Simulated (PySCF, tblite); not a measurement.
# C2H8FGe2 radical: geometry, infrared bands and EPR parameters

What infrared bands and EPR parameters should C2H8FGe2 radical (`FC[C]([GeH3])[GeH3]`) show?

Programs: tblite 0.8.0 and PySCF 2.14.0, with density-fitted response routines of our own. Each step states its level of theory. These are calculated values for one molecule in the gas phase, unless marked as measured. Atoms are numbered from 0 throughout.

## 1. Starting geometry

13 atoms, charge 0, multiplicity 2; geometry from: force field or distance geometry start.

Bonds of the start (Å): F0–C1 1.37, C1–C2 1.55, C2–Ge3 1.94, C2–Ge4 1.91, C1–H5 1.12, C1–H6 1.09, Ge3–H7 1.55, Ge3–H8 1.55, Ge3–H9 1.55, Ge4–H10 1.55, Ge4–H11 1.53, Ge4–H12 1.54.

## 2. Geometry optimisation with GFN2-xTB

What the job is given:

```
{"job": {"kind": "relax", "xc": "GFN2-xTB", "basis": "xTB"}, "charge": 0, "multiplicity": 2}
F     -0.009100     0.483200    -1.758600
C      0.080900     1.334100    -0.685500
C      0.070500     0.419700     0.568000
Ge    -1.649200    -0.461300     0.416100
Ge     1.584400    -0.739400     0.439400
H     -0.837400     1.964300    -0.527700
H      0.958600     1.986500    -0.696700
H     -1.865300    -0.887300    -1.054800
H     -2.716200     0.619700     0.699700
H     -1.828400    -1.629300     1.424600
H      2.811500     0.181700     0.196900
H      1.879100    -1.550700     1.707300
H      1.516400    -1.720700    -0.746300
```

Run with:

```console
$ OMP_NUM_THREADS=1 python probes_run.py task.json out
```

One launch serves the whole session: the jobs run in the order shown.

**Question.** This job is followed by: GFN2-xTB harmonic vibrations, gas phase; UKS B3LYP, def2-TZVP-core on Ge, pcH-1 on C F H, non-relativistic, mean-field spin-orbit, GIAO. What will the session give for the following? strongest single infrared mode (GFN2-xTB); zero-point energy (GFN2-xTB); g(iso) (B3LYP); ⟨S²⟩; largest a(iso) (averaged by class); potential on the surface of density 0.002 e/bohr³, 1st and 99th percentile.

As calculated:

| quantity | value |
| --- | --- |
| strongest single infrared mode (GFN2-xTB) | 755 cm⁻¹, 596 km/mol |
| zero-point energy (GFN2-xTB) | 48.6 kcal/mol |
| g(iso) (B3LYP) | 2.00087 |
| ⟨S²⟩ | 0.754 (exact 0.75) |
| largest a(iso) (averaged by class) | 1H on H5, H6, 114.8 MHz |
| potential on the surface of density 0.002 e/bohr³, 1st and 99th percentile | -0.92 V and 1.17 V |

What this shows: Relaxing lowered the energy by 0.835 eV in 159 steps; the close pair that moved most is C1–C2, from 1.552 to 1.473 Å. No mode is imaginary among the 33: a minimum at this level. The strongest single mode, at 755 cm⁻¹, is spread over several atoms, H11, H12, H10, H9 among them. GFN2-xTB is a fitted tight-binding method: band positions and strengths are rough. Its intensities can rank the bands wrongly. Most of the unpaired spin sits on C2 (0.94 e). The isotropic g lies 1.4 ppt below the free-electron value. The hyperfine terms hold no scalar relativity, which the heavier nuclei need. These values are for one conformer; the search (at its own cheap level) found 1 more, at 0.06 kcal/mol, and measured spectra average over such forms.

Wall-clock times with 13 atoms in the input: PySCF, 4.9 min, on one thread of Arm Neoverse V1. The times give a sense of scale. The hosts were shared, so the times are rough.
